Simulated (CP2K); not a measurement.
# GFN1-xTB run of C4H6OSi (SMILES O=C1C/C1=C/[SiH3])

What is the vertical ionisation energy of C4H6OSi at GFN1-xTB? 

Program for the calculation: CP2K 2026.2.

4 further runs of the same task are left out: 4 set aside as unsound or not needed.

### 1 The molecule

C4H6OSi has 12 atoms, charge 0, and is taken as a singlet. As SMILES, `O=C1C/C1=C/[SiH3]`. Geometry: a rough force-field guess.

Bond lengths: O1–C2 1.159 Å, C2–C3 1.427 Å, C2–C4 1.477 Å, C3–C4 1.512 Å, C4–C5 1.259 Å, C5–Si6 1.801 Å, C3–H7 1.109 Å, C3–H8 1.072 Å, C5–H9 1.122 Å, Si6–H10 1.500 Å, Si6–H11 1.468 Å, Si6–H12 1.495 Å. Some angles: O1–C2–C3 143.8°, O1–C2–C4 153.2°, C3–C2–C4 62.7°, C2–C3–C4 60.2°, C2–C4–C3 57.0°, C2–C4–C5 152.4°, C3–C4–C5 150.5°, C4–C5–Si6 126.5°, C2–C3–H7 117.5°, C2–C3–H8 120.4°.

### 2 Energy and gradient at GFN1-xTB

The input, run.inp:

```
&GLOBAL
 PROJECT_NAME run
 RUN_TYPE ENERGY_FORCE
 PRINT_LEVEL MEDIUM
&END GLOBAL
&FORCE_EVAL
 METHOD Quickstep
 &DFT
  CHARGE 0
  MULTIPLICITY 1
  &QS
   METHOD XTB
   EPS_DEFAULT 1.0E-10
   &XTB
    GFN_TYPE TBLITE
    &TBLITE
     METHOD GFN1
    &END TBLITE
    CHECK_ATOMIC_CHARGES F
   &END XTB
  &END QS
  &POISSON
   PERIODIC NONE
   POISSON_SOLVER ANALYTIC
  &END POISSON
  &SCF
   SCF_GUESS ATOMIC
   EPS_SCF 1.0E-06
   MAX_SCF 150
   ADDED_MOS 8
   &DIAGONALIZATION
    ALGORITHM STANDARD
   &END DIAGONALIZATION
   &MIXING
    METHOD DIRECT_P_MIXING
    ALPHA 0.4
   &END MIXING
   &SMEAR ON
    METHOD FERMI_DIRAC
    ELECTRONIC_TEMPERATURE [K] 300
   &END SMEAR
  &END SCF
  &PRINT
   &MOMENTS
    PERIODIC F
    REFERENCE COM
    MAX_MOMENT 1
   &END MOMENTS
   &MO ON
    ENERGIES T
    OCCUPATION_NUMBERS T
    NDIGITS 6
    &EACH
     QS_SCF 0
    &END EACH
    ADD_LAST NUMERIC
   &END MO
   &HIRSHFELD OFF
   &END HIRSHFELD
  &END PRINT
 &END DFT
 &SUBSYS
  &CELL
   ABC [angstrom] 21.2 19.6 21.3
   PERIODIC NONE
  &END CELL
  &COORD
   O     -2.550700    -0.893700     0.357700
   C     -1.636700    -0.252500     0.670400
   C     -1.129900     0.613700     1.684600
   C     -0.242300     0.212700     0.527900
   C      0.849100     0.290800    -0.094400
   Si     1.250600    -0.508900    -1.657600
   H     -0.824000     0.152300     2.645000
   H     -1.417600     1.645900     1.709600
   H      1.648500     0.909300     0.393800
   H      1.137000    -1.994000    -1.483900
   H      0.328200    -0.049600    -2.703000
   H      2.664800    -0.181300    -2.016100
  &END COORD
  &TOPOLOGY
   &CENTER_COORDINATES
   &END CENTER_COORDINATES
  &END TOPOLOGY
 &END SUBSYS
 &PRINT
  &FORCES ON
  &END FORCES
 &END PRINT
&END FORCE_EVAL
```

Started as:

```sh
OMP_NUM_THREADS=1 cp2k.psmp -i run.inp > run.out 2>&1
```

The program printed:

```text
CP2K| version string:                                       CP2K version 2026.2
[...]
 GLOBAL| Method name                                                        CP2K
[...]
 GLOBAL| Run type                                                   ENERGY_FORCE
[...]
                             - Atoms:                                         12
[...]
                             - Spherical basis functions:                     41
[...]
 Number of electrons:                                                         32
[...]
  *** SCF run converged in    13 steps ***
[...]
  Fermi energy:                                                -0.35735958544992
[...]
 TB_DIPOLE| Moment [Debye]          2.14263945       1.79066401       1.12372640
 TB_DIPOLE| Derivative [a.u.]       0.00000000       0.00000000       0.00000000
[...]
 ENERGY| Total FORCE_EVAL ( QS ) energy [hartree]            -18.129146553288589
 FORCES| Atomic forces [hartree/bohr]
 FORCES|   Atom     x               y               z               |f|
 FORCES|      1 -4.56562276E-02 -3.52176496E-02 -2.37157389E-02   6.23474958E-02
 FORCES|      2  5.27712003E-02  1.74247339E-02 -3.93617763E-03   5.57127852E-02
 FORCES|      3  3.16594526E-02  9.78989198E-03  3.36176920E-02   4.72050012E-02
 FORCES|      4 -1.25272951E-01 -1.72284170E-02  4.82280319E-02   1.35336889E-01
 FORCES|      5  9.61351499E-02  2.98962044E-02 -1.45963174E-02   1.01729065E-01
 FORCES|      6  1.56361014E-02 -2.63466336E-02 -3.51240505E-02   4.66082792E-02
 FORCES|      7 -8.51507885E-03  1.00607922E-02 -6.96610346E-03   1.49081422E-02
 FORCES|      8 -3.29039195E-03  7.78289327E-03  6.12196214E-03   1.04344874E-02
 FORCES|      9 -6.30338259E-03 -3.63864082E-03 -3.65372803E-03   8.14383617E-03
 FORCES|     10  8.39720028E-04  1.36151771E-02 -4.12043986E-03   1.42497790E-02
 FORCES|     11  4.58127651E-03 -3.22522110E-03  2.55692072E-03   6.15857039E-03
 FORCES|     12 -1.25848689E-02 -2.91313073E-03  1.58794905E-03   1.30148699E-02
 FORCES| Sum    -3.62557206E-16 -4.55364912E-17 -9.08561421E-17
[...]
```

It took 0.28 s on 1 thread of Arm Neoverse V1, shared host.

### 3 The doublet cation

The input, job.inp:

```
&FORCE_EVAL
  METHOD Quickstep
  &DFT
    CHARGE 1
    MULTIPLICITY 2
    UKS T
    &QS
      METHOD XTB
      EPS_DEFAULT 1.0E-10
      &XTB
        GFN_TYPE TBLITE
        &TBLITE
          METHOD GFN1
        &END
        CHECK_ATOMIC_CHARGES F
      &END
    &END
    ! no periodic images
    &POISSON
      PERIODIC NONE
      POISSON_SOLVER ANALYTIC
    &END
    &SCF
      SCF_GUESS ATOMIC
      EPS_SCF 1.0E-06
      MAX_SCF 150
      ADDED_MOS 8
      &DIAGONALIZATION
        ALGORITHM STANDARD
      &END
      &MIXING
        METHOD DIRECT_P_MIXING
        ALPHA 0.4
      &END
      &SMEAR ON
        METHOD FERMI_DIRAC
        ELECTRONIC_TEMPERATURE [K] 300
      &END
    &END
    ! extra output
    &PRINT
      &MOMENTS
        PERIODIC F
        REFERENCE COM
        MAX_MOMENT 1
      &END
      &MO ON
        ENERGIES T
        OCCUPATION_NUMBERS T
        NDIGITS 6
        &EACH
          QS_SCF 0
        &END
        ADD_LAST NUMERIC
      &END
      &HIRSHFELD OFF
      &END
    &END
  &END
  &SUBSYS
    &CELL
      ABC 21.2 19.6 21.3
      PERIODIC NONE
    &END
    &COORD
      O     -2.550700    -0.893700     0.357700
      C     -1.636700    -0.252500     0.670400
      C     -1.129900     0.613700     1.684600
      C     -0.242300     0.212700     0.527900
      C      0.849100     0.290800    -0.094400
      Si     1.250600    -0.508900    -1.657600
      H     -0.824000     0.152300     2.645000
      H     -1.417600     1.645900     1.709600
      H      1.648500     0.909300     0.393800
      H      1.137000    -1.994000    -1.483900
      H      0.328200    -0.049600    -2.703000
      H      2.664800    -0.181300    -2.016100
    &END
    &TOPOLOGY
      &CENTER_COORDINATES
      &END
    &END
  &END
  &PRINT
    &FORCES ON
    &END
  &END
&END

&GLOBAL
  PROJECT job
  RUN_TYPE ENERGY_FORCE
  PRINT_LEVEL MEDIUM
&END
```

Started as:

```sh
OMP_NUM_THREADS=1 cp2k.psmp -i job.inp > job.out 2>&1
```

The program printed:

```text
CP2K| version string:                                       CP2K version 2026.2
[...]
 GLOBAL| Method name                                                        CP2K
[...]
 GLOBAL| Run type                                                   ENERGY_FORCE
[...]
                             - Atoms:                                         12
[...]
                             - Spherical basis functions:                     41
[...]
 Number of electrons:                                                         16
[...]
  *** SCF run converged in    29 steps ***
[...]
  Fermi energy:                                                -0.63009798778098
[...]
 TB_DIPOLE| Moment [Debye]          3.04210434       2.33134228       1.60299544
 TB_DIPOLE| Derivative [a.u.]       0.00000000       0.00000000       0.00000000
[...]
 ENERGY| Total FORCE_EVAL ( QS ) energy [hartree]            -17.605552561220595
 FORCES| Atomic forces [hartree/bohr]
 FORCES|   Atom     x               y               z               |f|
 FORCES|      1 -1.09062635E-03 -1.25616799E-02 -2.07564417E-02   2.42861100E-02
 FORCES|      2 -2.88019511E-02 -6.24995441E-03  1.57571411E-02   3.34200810E-02
 FORCES|      3  2.80512709E-02 -3.51258731E-03  1.21174684E-02   3.07578463E-02
 FORCES|      4 -4.78407737E-02  9.35773376E-03  4.16406725E-02   6.41112503E-02
 FORCES|      5  4.86444088E-02  2.88314367E-02  1.59557252E-02   5.87547055E-02
 FORCES|      6  2.60173507E-02 -3.25100788E-02 -5.64588523E-02   7.01527602E-02
 FORCES|      7 -7.21388482E-03  6.05151390E-03 -8.49605220E-03   1.26824232E-02
 FORCES|      8 -3.90775057E-03  8.45405190E-03  2.05485960E-03   9.53750261E-03
 FORCES|      9 -4.95509979E-03 -7.96944619E-03 -9.44538096E-03   1.33146651E-02
 FORCES|     10  4.89048195E-04  1.13826786E-02  1.63679225E-03   1.15101533E-02
 FORCES|     11  1.74136968E-03  9.08206605E-04  3.75803829E-03   4.24029001E-03
 FORCES|     12 -1.11333620E-02 -2.18187483E-03  2.23602978E-03   1.15633973E-02
 FORCES| Sum     3.40005801E-16  4.61870125E-16  9.32413868E-17
[...]
```

It took 0.36 s on 1 thread of Arm Neoverse V1, shared host.

### 4 Outcome

At GFN1-xTB:

| quantity | value |
| --- | --- |
| singlet C4H6OSi: total energy | -18.12915 Eh |
| singlet C4H6OSi: dipole moment (from atomic charges alone) | 3.01 D |
| singlet C4H6OSi: HOMO energy | -11.34 eV |
| singlet C4H6OSi: LUMO energy | -8.85 eV |
| singlet C4H6OSi: HOMO–LUMO gap | 2.50 eV |
| singlet C4H6OSi: largest force on an atom | 6.959 eV/Å |
| doublet cation: total energy | -17.60555 Eh |
| doublet cation: HOMO energy (highest over α and β) | -17.24 eV |
| doublet cation: LUMO energy (lowest over α and β) | -17.06 eV |
| doublet cation: largest force on an atom | 3.607 eV/Å |
| vertical ionisation energy (to the doublet cation) | 14.248 eV |

Removing an electron at fixed nuclei costs 14.25 eV (329 kcal/mol). No empirical shift is applied, and without it xTB methods put this difference several eV too high. The dipole (singlet C4H6OSi) comes from point charges on the atoms alone, without atomic dipoles, so it is partial.
